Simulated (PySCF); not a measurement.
**C2H10AlBO: core binding energies at several levels of theory**

Aim: compute the core binding energies of C2H10AlBO (`BC[O+](C)[AlH3-]`) at several levels, and see how far they spread and what each costs.

Computed with PySCF 2.14.0, with density-fitted response routines of our own, on a single molecule in the gas phase. Atoms count from 0, in the outputs and in this text.

**1. Starting geometry**

15 atoms, charge 0, multiplicity 1; geometry from: GFN2-xTB. The atoms were then displaced at random by about 0.01 Å, so the start is not that level's minimum.

Bonds of the start (Å): B0–C1 1.53, C1–O2 1.42, O2–C3 1.40, O2–Al4 1.88, B0–H5 1.20, B0–H6 1.16, C1–H7 1.11, C1–H8 1.10, C3–H9 1.07, C3–H10 1.11, C3–H11 1.12, Al4–H12 1.58, Al4–H13 1.58, Al4–H14 1.59.

**2. Relaxing the molecule at PBE0-D3(BJ)/def2-SVP**

The job: settings as JSON, then the geometry in Å.

```
{"job": {"xc": "PBE0", "basis": "def2-SVP", "d3": "d3bj", "grid": 1, "shake": 0.01, "kind": "geom"}, "charge": 0, "multiplicity": 1}
B     -1.769430    -0.441460    -0.907340
C     -0.441550    -0.929330    -0.317350
O      0.357510     0.043720     0.341480
C     -0.050460     0.423090     1.620970
Al     1.729860     0.660320    -0.777520
H     -2.115720     0.703720    -0.802760
H     -2.456630    -1.190060    -1.464430
H      0.198550    -1.231820    -1.176930
H     -0.520620    -1.808870     0.343220
H      0.595930     1.186310     1.996480
H     -0.078530    -0.439350     2.314490
H     -1.093070     0.823490     1.576370
H      2.349440     1.678510     0.253380
H      0.843480     1.236170    -1.952190
H      2.435900    -0.731830    -1.055120
```

Started as:

```bash
> OMP_NUM_THREADS=1 python probes_run.py task.json out
```

This one command runs all jobs of the session in turn.

Output:

```text
step   0  E = -424.12728920  max force = 0.034210
step   1  E = -424.13524154  max force = 0.005829
step   2  E = -424.13545223  max force = 0.003935
step   3  E = -424.13555821  max force = 0.001664
step   4  E = -424.13562318  max force = 0.001232
step   5  E = -424.13569080  max force = 0.001807
step   6  E = -424.13577688  max force = 0.002913
step   7  E = -424.13588533  max force = 0.003707
step   8  E = -424.13607246  max force = 0.003536
step   9  E = -424.13645370  max force = 0.002149
step  10  E = -424.14004199  max force = 0.013281
step  11  E = -424.14926238  max force = 0.026162
step  12  E = -423.94656390  max force = 0.542685
step  13  E = -424.15369265  max force = 0.035431
step  14  E = -424.16432042  max force = 0.018706
step  15  E = -424.16131328  max force = 0.021266
step  16  E = -424.17130634  max force = 0.012704
step  17  E = -424.17585101  max force = 0.007820
step  18  E = -424.17571046  max force = 0.012165
step  19  E = -424.17734322  max force = 0.003277
step  20  E = -424.17806890  max force = 0.002003
step  21  E = -424.17850387  max force = 0.002971
step  22  E = -424.17870344  max force = 0.002920
step  23  E = -424.17882017  max force = 0.006455
step  24  E = -424.17910550  max force = 0.002456
step  25  E = -424.17921703  max force = 0.002264
step  26  E = -424.17931005  max force = 0.003817
step  27  E = -424.17940056  max force = 0.001033
step  28  E = -424.17948369  max force = 0.001005
step  29  E = -424.17954508  max force = 0.003807
step  30  E = -424.17964450  max force = 0.002483
step  31  E = -424.17987595  max force = 0.006399
step  32  E = -424.18050558  max force = 0.007694
step  33  E = -424.18039531  max force = 0.016067
step  34  E = -424.18191824  max force = 0.008164
step  35  E = -424.18203716  max force = 0.004272
step  36  E = -424.18264555  max force = 0.002207
step  37  E = -424.18309036  max force = 0.002876
step  38  E = -424.18331248  max force = 0.002891
step  39  E = -424.18346634  max force = 0.002632
step  40  E = -424.18357386  max force = 0.002060
step  41  E = -424.18370381  max force = 0.002072
step  42  E = -424.18378758  max force = 0.001458
step  43  E = -424.18381257  max force = 0.000776
step  44  E = -424.18382282  max force = 0.000979
step  45  E = -424.18383564  max force = 0.001098
optimisation not converged
```

It took 3.4 min on 1 thread of Arm Neoverse V2, shared host; peak memory 0.53 GiB.

Along the way: (not every step is listed)

| step | energy from step 0 (eV) | largest force component (eV/Å) |
| --- | --- | --- |
| 0 | 0.0000 | 1.7591 |
| 1 | -0.2164 | 0.2997 |
| 2 | -0.2221 | 0.2023 |
| 3 | -0.2250 | 0.0856 |
| 4 | -0.2268 | 0.0634 |
| 5 | -0.2286 | 0.0929 |
| 6 | -0.2310 | 0.1498 |
| 7 | -0.2339 | 0.1906 |
| 8 | -0.2390 | 0.1818 |
| 11 | -0.5979 | 1.3453 |
| 14 | -1.0077 | 0.9619 |
| 17 | -1.3214 | 0.4021 |
| 20 | -1.3818 | 0.1030 |
| 23 | -1.4022 | 0.3319 |
| 26 | -1.4156 | 0.1963 |
| 29 | -1.4220 | 0.1958 |
| 32 | -1.4481 | 0.3956 |
| 35 | -1.4898 | 0.2197 |
| 38 | -1.5245 | 0.1487 |
| 40 | -1.5316 | 0.1059 |
| 41 | -1.5351 | 0.1065 |
| 42 | -1.5374 | 0.0750 |
| 43 | -1.5381 | 0.0399 |
| 44 | -1.5384 | 0.0503 |
| 45 | -1.5387 | 0.0565 |

Distances of close pairs at the start and the end, largest changes first:

| bond | before (Å) | after (Å) | change (Å) |
| --- | --- | --- | --- |
| B0–H13 | 3.276 | 1.240 | -2.036 |
| Al4–H5 | 3.846 | 1.872 | -1.974 |
| B0–Al4 | 3.671 | 2.238 | -1.433 |
| Al4–H13 | 1.580 | 2.051 | +0.471 |
| B0–C1 | 1.533 | 1.618 | +0.085 |
| B0–H5 | 1.201 | 1.269 | +0.068 |
| B0–H6 | 1.159 | 1.208 | +0.049 |
| O2–Al4 | 1.875 | 1.917 | +0.042 |

The end geometry stands in the next job.

The optimisation stopped before it met its thresholds, so this geometry is not quite a stationary point, and what follows inherits that.

| at the end point | value |
| --- | --- |
| point group (found at 0.08 Å tolerance) | C1 |
| rotational constants (GHz, main isotopes) | 5.237, 3.500, 2.271 |
| dipole moment (D) | 4.10 |

The optimised geometry no longer has the bonds of the starting formula, so what follows describes that rearranged structure.

**3. Core holes by ΔSCF: SCAN, X2C**

The job: settings as JSON, then the geometry in Å.

```
{"job": {"kind": "xps"}, "charge": 0, "multiplicity": 1}
B     -0.848024    -0.309994    -1.531085
C     -0.905926    -0.717547     0.033445
O      0.307240    -0.093714     0.554360
C      0.543538    -0.084492     1.946423
Al     0.905392     0.948741    -0.938876
H     -0.853098     0.957870    -1.581337
H     -1.727637    -0.654682    -2.284246
H     -0.841530    -1.800859     0.226558
H     -1.763276    -0.304089     0.591202
H      1.498369     0.426932     2.123909
H      0.605213    -1.119025     2.317394
H     -0.264975     0.452101     2.467826
H      0.752188     2.472941    -0.481307
H      0.244910    -0.696466    -1.970475
H      2.332643     0.503904    -1.480575
```

Method: delta-SCF UKS SCAN, pcX-2 on the ionised atom, pcseg-1 elsewhere, spin-free X2C.

Output:

```text
ground state, core basis on atom 0 (B), 155 functions
  cycle   1  E = -425.00489878  |g| = 4.97e-01
  cycle   2  E = -424.96927954  |g| = 6.45e-01
  cycle   3  E = -425.06753736  |g| = 1.38e-01
  cycle   4  E = -425.07109989  |g| = 3.76e-02
  cycle   5  E = -425.07142942  |g| = 1.03e-02
  cycle   6  E = -425.07144774  |g| = 5.58e-03
  cycle   7  E = -425.07145356  |g| = 1.41e-03
  cycle   8  E = -425.07145617  |g| = 1.76e-04
  E(ground) = -425.11126137 Eh
hole in B 1s of atom 0
  cycle   1  E = -417.51398312  |g| = 1.18e+00
  cycle   2  E = -416.80580619  |g| = 1.53e+00
  cycle   3  E = -417.89506757  |g| = 2.54e-01
  cycle   4  E = -417.93151290  |g| = 9.39e-02
  cycle   5  E = -417.93453316  |g| = 5.62e-02
  cycle   6  E = -417.93576943  |g| = 9.94e-03
  cycle   7  E = -417.93581221  |g| = 6.08e-03
  cycle   8  E = -417.93583675  |g| = 1.72e-03
  cycle   9  E = -417.93584034  |g| = 9.40e-04
  cycle  10  E = -417.93584251  |g| = 4.17e-04
  E(ion) = -417.97688787 Eh   <S^2> = 0.7727   hole on atom = 1.000   binding energy = 194.136 eV
ground state, core basis on atom 1 (C), 155 functions
  cycle   1  E = -425.07971479  |g| = 5.77e-02
  cycle   2  E = -425.07968751  |g| = 1.89e-02
  cycle   3  E = -425.07969511  |g| = 1.86e-02
  cycle   4  E = -425.07980043  |g| = 2.48e-03
  cycle   5  E = -425.07980043  |g| = 5.31e-04
  cycle   6  E = -425.07979879  |g| = 1.68e-04
  E(ground) = -425.11808472 Eh
hole in C 1s of atom 1
  cycle   1  E = -413.78645159  |g| = 1.50e+00
  cycle   2  E = -411.18602324  |g| = 2.44e+00
  cycle   3  E = -414.05518430  |g| = 8.03e-01
  cycle   4  E = -414.26334054  |g| = 4.67e-01
  cycle   5  E = -414.34190127  |g| = 1.20e-01
  cycle   6  E = -414.34705031  |g| = 2.37e-02
  cycle   7  E = -414.34739950  |g| = 8.59e-03
  cycle   8  E = -414.34745544  |g| = 3.50e-03
  cycle   9  E = -414.34746630  |g| = 1.88e-03
  cycle  10  E = -414.34747067  |g| = 6.91e-04
  cycle  11  E = -414.34747120  |g| = 2.33e-04
  E(ion) = -414.38511494 Eh   <S^2> = 0.7746   hole on atom = 1.000   binding energy = 292.059 eV
ground state, core basis on atom 2 (O), 155 functions
  cycle   1  E = -425.10860345  |g| = 9.83e-02
  cycle   2  E = -425.10791257  |g| = 7.43e-02
  cycle   3  E = -425.10833433  |g| = 5.73e-02
  cycle   4  E = -425.10888993  |g| = 4.34e-03
  cycle   5  E = -425.10889303  |g| = 4.96e-04
  E(ground) = -425.14500379 Eh
hole in O 1s of atom 2
  cycle   1  E = -404.42913866  |g| = 2.23e+00
  cycle   2  E = -401.76044507  |g| = 2.87e+00
  cycle   3  E = -404.88425116  |g| = 8.35e-01
  cycle   4  E = -405.22541147  |g| = 2.72e-01
  cycle   5  E = -405.25316183  |g| = 1.12e-01
  cycle   6  E = -405.25801206  |g| = 8.46e-03
  cycle   7  E = -405.25803915  |g| = 5.14e-03
  cycle   8  E = -405.25805461  |g| = 1.45e-03
  cycle   9  E = -405.25805689  |g| = 3.67e-04
  E(ion) = -405.29485102 Eh   <S^2> = 0.7630   hole on atom = 1.000   binding energy = 540.150 eV
ground state, core basis on atom 3 (C), 155 functions
  cycle   1  E = -425.07823266  |g| = 9.09e-02
  cycle   2  E = -425.07597756  |g| = 1.33e-01
  cycle   3  E = -425.07906376  |g| = 2.02e-02
  cycle   4  E = -425.07914106  |g| = 2.85e-03
  cycle   5  E = -425.07914268  |g| = 7.06e-04
  cycle   6  E = -425.07914298  |g| = 1.12e-04
  E(ground) = -425.11729377 Eh
hole in C 1s of atom 3
  cycle   1  E = -413.74926999  |g| = 1.50e+00
  cycle   2  E = -411.27010485  |g| = 2.42e+00
  cycle   3  E = -414.01493667  |g| = 8.03e-01
  cycle   4  E = -414.22643286  |g| = 4.41e-01
  cycle   5  E = -414.29550234  |g| = 1.18e-01
  cycle   6  E = -414.30021267  |g| = 2.65e-02
  cycle   7  E = -414.30060998  |g| = 8.12e-03
  cycle   8  E = -414.30065299  |g| = 3.92e-03
  cycle   9  E = -414.30066469  |g| = 2.09e-03
  cycle  10  E = -414.30066934  |g| = 7.55e-04
  cycle  11  E = -414.30067019  |g| = 3.35e-04
  E(ion) = -414.33825228 Eh   <S^2> = 0.7742   hole on atom = 1.000   binding energy = 293.313 eV
ground state, core basis on atom 4 (Al), 166 functions
  cycle   1  E = -425.14905377  |g| = 2.43e-01
  cycle   2  E = -425.14916038  |g| = 4.68e-02
  cycle   3  E = -425.14921744  |g| = 3.16e-02
  cycle   4  E = -425.14937698  |g| = 8.76e-03
  cycle   5  E = -425.14939374  |g| = 1.72e-03
  cycle   6  E = -425.14939411  |g| = 2.53e-04
  E(ground) = -425.15192307 Eh
hole in Al 1s of atom 4
  cycle   1  E = -366.55581999  |g| = 3.97e+00
  cycle   2  E = -366.81879201  |g| = 1.95e+00
  cycle   3  E = -367.36348573  |g| = 5.38e-01
  cycle   4  E = -367.52207146  |g| = 2.31e-01
  cycle   5  E = -367.55851711  |g| = 4.66e-02
  cycle   6  E = -367.55947176  |g| = 2.73e-02
  cycle   7  E = -367.55982676  |g| = 9.21e-03
  cycle   8  E = -367.55985344  |g| = 4.40e-03
  cycle   9  E = -367.55986116  |g| = 9.39e-04
  cycle  10  E = -367.55986094  |g| = 2.78e-04
  E(ion) = -367.56500562 Eh   <S^2> = 0.7520   hole on atom = 1.000   binding energy = 1567.020 eV
hole in Al 2p of atom 4
  cycle   1  E = -421.89693049  |g| = 1.08e+00
  cycle   2  E = -421.87296918  |g| = 9.05e-01
  cycle   3  E = -422.14873665  |g| = 1.98e-01
  cycle   4  E = -422.17415966  |g| = 6.70e-02
  cycle   5  E = -422.17653693  |g| = 3.21e-02
  cycle   6  E = -422.17701982  |g| = 1.08e-02
  cycle   7  E = -422.17704958  |g| = 5.40e-03
  cycle   8  E = -422.17706301  |g| = 8.29e-04
  cycle   9  E = -422.17706336  |g| = 2.67e-04
  E(ion) = -422.18569893 Eh   <S^2> = 0.7515   hole on atom = 1.004   binding energy = 80.715 eV
  2p3/2 = 80.377 eV   2p1/2 = 80.866 eV
```

Run time: 37 s. Hardware: 1 thread of Arm Neoverse V2, shared host; peak memory 0.69 GiB.

Binding energies by hole, beside the orbital energy of the ground state; the difference holds orbital relaxation and, for a density functional, its self-interaction error:

| hole | stands for | ΔSCF (eV; 2p as the shell's mean) | −ε (eV) | ⟨S²⟩ |
| --- | --- | --- | --- | --- |
| B1s on B0 | B0 | 194.14 | 178.7 | 0.773 |
| C1s on C1 | C1 | 292.06 | 275.0 | 0.775 |
| O1s on O2 | O2 | 540.15 | 518.7 | 0.763 |
| C1s on C3 | C3 | 293.31 | 276.0 | 0.774 |
| Al1s on Al4 | Al4 | 1567.02 | 1518.3 | 0.752 |
| Al2p on Al4 | Al4 | 80.54 | 70.8 | 0.751 |

With the spin-orbit splitting: Al4 2p3/2 80.38, 2p1/2 80.87 eV. The table gives each 2p level as the mean over the whole 2p shell (two parts 2p3/2, one part 2p1/2), which differs a little from the single hole in the log.

**4. X-ray photoelectron lines: B3LYP, X2C**

The job, as its differences from that of step 3:

```diff
@@ -1,2 +1,2 @@
-{"job": {"kind": "xps"}, "charge": 0, "multiplicity": 1}
+{"job": {"kind": "xps", "xc": "B3LYP"}, "charge": 0, "multiplicity": 1}
 B     -0.848024    -0.309994    -1.531085
```

With the program's defaults for keys left out, this is: delta-SCF UKS B3LYP, pcX-2 on the ionised atom, pcseg-1 elsewhere, spin-free X2C.

Output:

```text
ground state, core basis on atom 0 (B), 155 functions
  cycle   1  E = -425.15186467  |g| = 4.74e-01
  cycle   2  E = -425.13053407  |g| = 6.00e-01
  cycle   3  E = -425.20561011  |g| = 1.09e-01
  cycle   4  E = -425.20789833  |g| = 2.83e-02
  cycle   5  E = -425.20811527  |g| = 5.76e-03
  cycle   6  E = -425.20812362  |g| = 2.29e-03
  cycle   7  E = -425.20812317  |g| = 2.23e-04
  E(ground) = -425.20824243 Eh
hole in B 1s of atom 0
  cycle   1  E = -417.63619069  |g| = 1.18e+00
  cycle   2  E = -417.22605518  |g| = 1.35e+00
  cycle   3  E = -418.03831684  |g| = 2.20e-01
  cycle   4  E = -418.06393135  |g| = 6.12e-02
  cycle   5  E = -418.06514043  |g| = 3.54e-02
  cycle   6  E = -418.06562663  |g| = 5.50e-03
  cycle   7  E = -418.06564101  |g| = 1.63e-03
  cycle   8  E = -418.06564437  |g| = 5.12e-04
  cycle   9  E = -418.06564494  |g| = 1.78e-04
  E(ion) = -418.06579552 Eh   <S^2> = 0.7593   hole on atom = 1.000   binding energy = 194.356 eV
ground state, core basis on atom 1 (C), 155 functions
  cycle   1  E = -425.21457649  |g| = 4.29e-02
  cycle   2  E = -425.21455344  |g| = 1.86e-02
  cycle   3  E = -425.21458037  |g| = 1.51e-02
  cycle   4  E = -425.21463174  |g| = 1.80e-03
  cycle   5  E = -425.21463180  |g| = 3.22e-04
  E(ground) = -425.21465782 Eh
hole in C 1s of atom 1
  cycle   1  E = -413.92425342  |g| = 1.51e+00
  cycle   2  E = -411.43286567  |g| = 2.42e+00
  cycle   3  E = -414.22694149  |g| = 7.50e-01
  cycle   4  E = -414.41674267  |g| = 4.06e-01
  cycle   5  E = -414.47680795  |g| = 9.86e-02
  cycle   6  E = -414.48047832  |g| = 1.47e-02
  cycle   7  E = -414.48061280  |g| = 3.27e-03
  cycle   8  E = -414.48062141  |g| = 1.33e-03
  cycle   9  E = -414.48062254  |g| = 5.44e-04
  cycle  10  E = -414.48062422  |g| = 2.39e-04
  E(ion) = -414.48058761 Eh   <S^2> = 0.7614   hole on atom = 1.000   binding energy = 292.089 eV
ground state, core basis on atom 2 (O), 155 functions
  cycle   1  E = -425.24249112  |g| = 6.90e-02
  cycle   2  E = -425.24221333  |g| = 5.11e-02
  cycle   3  E = -425.24245858  |g| = 3.41e-02
  cycle   4  E = -425.24264801  |g| = 9.55e-04
  cycle   5  E = -425.24264862  |g| = 1.66e-04
  E(ground) = -425.24218594 Eh
hole in O 1s of atom 2
  cycle   1  E = -404.57697667  |g| = 2.25e+00
  cycle   2  E = -403.94602594  |g| = 2.33e+00
  cycle   3  E = -405.34626762  |g| = 3.94e-01
  cycle   4  E = -405.39463181  |g| = 1.18e-01
  cycle   5  E = -405.40142087  |g| = 3.41e-02
  cycle   6  E = -405.40194031  |g| = 4.38e-03
  cycle   7  E = -405.40195067  |g| = 1.48e-03
  cycle   8  E = -405.40195195  |g| = 4.10e-04
  E(ion) = -405.40130439 Eh   <S^2> = 0.7575   hole on atom = 1.000   binding energy = 539.898 eV
ground state, core basis on atom 3 (C), 155 functions
  cycle   1  E = -425.21380429  |g| = 6.97e-02
  cycle   2  E = -425.21289666  |g| = 9.18e-02
  cycle   3  E = -425.21433063  |g| = 1.33e-02
  cycle   4  E = -425.21436078  |g| = 4.46e-03
  cycle   5  E = -425.21436443  |g| = 4.40e-04
  E(ground) = -425.21426580 Eh
hole in C 1s of atom 3
  cycle   1  E = -413.88596976  |g| = 1.50e+00
  cycle   2  E = -411.62206963  |g| = 2.35e+00
  cycle   3  E = -414.17479408  |g| = 7.65e-01
  cycle   4  E = -414.37536001  |g| = 3.80e-01
  cycle   5  E = -414.42807390  |g| = 9.26e-02
  cycle   6  E = -414.43124467  |g| = 1.76e-02
  cycle   7  E = -414.43142840  |g| = 3.66e-03
  cycle   8  E = -414.43143687  |g| = 1.83e-03
  cycle   9  E = -414.43143992  |g| = 7.20e-04
  cycle  10  E = -414.43144036  |g| = 2.85e-04
  E(ion) = -414.43128174 Eh   <S^2> = 0.7617   hole on atom = 1.000   binding energy = 293.420 eV
ground state, core basis on atom 4 (Al), 166 functions
  cycle   1  E = -425.25797557  |g| = 1.39e-01
  cycle   2  E = -425.25808817  |g| = 3.33e-02
  cycle   3  E = -425.25815328  |g| = 1.66e-02
  cycle   4  E = -425.25818532  |g| = 4.05e-03
  cycle   5  E = -425.25818986  |g| = 5.23e-04
  cycle   6  E = -425.25818892  |g| = 1.05e-04
  E(ground) = -425.25821687 Eh
hole in Al 1s of atom 4
  cycle   1  E = -366.69166666  |g| = 4.02e+00
  cycle   2  E = -367.08338765  |g| = 1.88e+00
  cycle   3  E = -367.59433012  |g| = 4.39e-01
  cycle   4  E = -367.68930952  |g| = 1.67e-01
  cycle   5  E = -367.70858362  |g| = 2.49e-02
  cycle   6  E = -367.70889581  |g| = 1.18e-02
  cycle   7  E = -367.70896110  |g| = 3.81e-03
  cycle   8  E = -367.70896708  |g| = 8.92e-04
  cycle   9  E = -367.70896726  |g| = 2.48e-04
  E(ion) = -367.70898098 Eh   <S^2> = 0.7517   hole on atom = 1.000   binding energy = 1565.994 eV
hole in Al 2p of atom 4
  cycle   1  E = -422.01846884  |g| = 1.09e+00
  cycle   2  E = -422.07119265  |g| = 8.25e-01
  cycle   3  E = -422.28596170  |g| = 1.29e-01
  cycle   4  E = -422.29649323  |g| = 4.36e-02
  cycle   5  E = -422.29765127  |g| = 1.66e-02
  cycle   6  E = -422.29777538  |g| = 3.79e-03
  cycle   7  E = -422.29778135  |g| = 1.21e-03
  cycle   8  E = -422.29778200  |g| = 3.57e-04
  E(ion) = -422.29780526 Eh   <S^2> = 0.7520   hole on atom = 1.004   binding energy = 80.557 eV
  2p3/2 = 80.504 eV   2p1/2 = 80.944 eV
```

Run time: 38 s. Hardware: 1 thread of Arm Neoverse V2, shared host; peak memory 0.75 GiB.

The holes in one table. −ε is the ground-state orbital energy:

| hole | stands for | ΔSCF (eV; 2p as the shell's mean) | −ε (eV) | ⟨S²⟩ |
| --- | --- | --- | --- | --- |
| B1s on B0 | B0 | 194.36 | 182.3 | 0.759 |
| C1s on C1 | C1 | 292.09 | 278.3 | 0.761 |
| O1s on O2 | O2 | 539.90 | 522.9 | 0.757 |
| C1s on C3 | C3 | 293.42 | 279.3 | 0.762 |
| Al1s on Al4 | Al4 | 1565.99 | 1527.5 | 0.752 |
| Al2p on Al4 | Al4 | 80.65 | 73.0 | 0.752 |

With the spin-orbit splitting: Al4 2p3/2 80.50, 2p1/2 80.94 eV. The table gives each 2p level as the mean over the whole 2p shell (two parts 2p3/2, one part 2p1/2), which differs a little from the single hole in the log.

[end of part 1 of 4]
